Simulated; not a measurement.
# GaAs (P6_3mc): scan of the energy under strain in Python

What does a strain cost in GaAs (P6_3mc)? The task is a scan of the energy under strain, for GaAs (P6_3mc).

Program: an electronic-structure code through its Python package. Level of theory: DFT PBE, plane waves, PAW. These are calculated values, not measurements.

### Step 1. Starting point

Symmetry: P6_3mc, No. 186, hexagonal system. Conventional cell: a = 3.994 Å, b = 3.994 Å, c = 6.586 Å, α = 90.00°, β = 90.00°, γ = 120.00°. Ga (site symmetry 3m) has 4 As at 2.45 to 2.46 Å as nearest neighbours. Around As (site symmetry 3m) lie 4 Ga at 2.45 to 2.46 Å.

No structure file is read: the coordinates are typed or built in the script.

### Step 2. The code

File strain_gaas.py:

```python
# -*- coding: utf-8 -*-
"""Energy of GaAs under tetragonal strain, ions carried with the cell."""

import dft as az
import matplotlib.pyplot as plt
import numpy as np

FILLING = "gaussian"
WIDTH_EV = 0.05
CUTOFF_EV = 520
KMESH = (6, 6, 4)

vectors0 = np.array([
    [3.99359, 0.0, 0.0],
    [-1.9968, 3.45855, 0.0],
    [0.0, 0.0, 6.58611],
])
sites = [
    ("Ga", (1 / 3, 2 / 3, 0.99998)),
    ("Ga", (2 / 3, 1 / 3, 0.49998)),
    ("As", (1 / 3, 2 / 3, 0.37402)),
    ("As", (2 / 3, 1 / 3, 0.87402)),
]


def make_crystal(cell):
    crystal = az.Crystal(lattice=az.Lattice.of(cell))
    for symbol, position in sites:
        crystal = crystal.atom(symbol, position)
    return crystal


def main():
    # clamped ions: the fractional positions stay as typed
    values = np.linspace(-0.05, 0.05, 5)
    energies = []
    for d in values:
        strain = np.diag([d, d, (1 + d) ** -2 - 1])
        cell = vectors0 @ (np.eye(3) + strain)
        model = (
            make_crystal(cell).calculation()
            .occupations(FILLING, width=WIDTH_EV)
            .basis(CUTOFF_EV)
            .kpoints(*KMESH)
        )
        report = model.run().report
        energies.append(report["free_energy_ev"] / len(sites))
        print(f"d = {d:+.4f}  F = {energies[-1]:.5f} eV/atom")
    energies = np.array(energies)

    for value, e in zip(values, energies):
        print(f"strain {value:7.3f}   E - Emin = {1000 * (e - energies.min()):9.3f} meV/atom")
    plt.figure(figsize=(4.5, 3))
    plt.plot(values, 1000 * (energies - energies.min()), "o-")
    plt.xlabel("strain")
    plt.ylabel("meV/atom")
    plt.tight_layout()
    plt.savefig("strain.png", dpi=100)
    curvature = 2 * np.polyfit(values, energies, 3)[1]
    volume = abs(np.linalg.det(vectors0)) / len(sites)
    print(f"d2E/dd2 over the volume: {curvature / volume * 160.21766:.1f} GPa")


if __name__ == "__main__":
    main()
```

### Step 3. The run

Launch:

```
python strain_gaas.py
```

The program printed:

```text
DeckWarning: crystal.lattice misses the space group found at crystal.symmetry.tolerance 1.0e-5 in a digit that the deck types, which is why this is a warning: making the lattice exact moves one of its numbers by a whole unit of that number's last typed [...]
d = -0.0500  F = -4319.74551 eV/atom
d = -0.0250  F = -4319.86228 eV/atom
d = +0.0000  F = -4319.90542 eV/atom
DeckWarning: crystal.lattice, of which some number shows no typed digit to judge by, misses the space group found at crystal.symmetry.tolerance 1.0e-5 by more than rounding, which is why this is a warning: the operation that it misses by the most changes a [...]
d = +0.0250  F = -4319.86176 eV/atom
d = +0.0500  F = -4319.72028 eV/atom
strain  -0.050   E - Emin =   159.907 meV/atom
strain  -0.025   E - Emin =    43.139 meV/atom
strain   0.000   E - Emin =     0.000 meV/atom
strain   0.025   E - Emin =    43.658 meV/atom
strain   0.050   E - Emin =   185.141 meV/atom
d2E/dd2 over the volume: 971.5 GPa
```

(Warnings from the package without file and line, shortened, repeats left out.)

Run time: 33 s. Hardware: 1 thread of Arm Neoverse V1, shared host; peak memory 0.44 GiB.

### Step 4. Run by run

One row for each of the 5 runs:

| run | strain | energy from run 3 (meV/atom) | SCF cycles | CPU time (s) |
| --- | --- | --- | --- | --- |
| 1 | -0.050 | 159.91 | 7 | 6.3 |
| 2 | -0.025 | 43.14 | 7 | 6.5 |
| 3 | 0.000 | 0.00 | 7 | 6.2 |
| 4 | 0.025 | 43.66 | 7 | 6.1 |
| 5 | 0.050 | 185.14 | 8 | 6.5 |

Energies are free energies F = E - TS of the smeared occupations. 

### Step 5. What came out

```
                  quantity            value
curvature under the strain        971.5 GPa
             runs compared                5
           range of energy  185.14 meV/atom
      lowest point, strain            0.000
```

Against the unstrained cell the energy per atom changes by +159.91 meV at one end of the scan and +185.14 meV at the other, and its second derivative over the volume is 971.5 GPa. Caveats:
- The curvature belongs to this strain pattern and to the cell's stress; it equals a single elastic constant only for simple patterns.
- No functional is typed, so the default, PBE, holds.
- This cell is a computed structure, which may not be the phase found in nature.
- The ions keep their fractional positions (clamped ions).
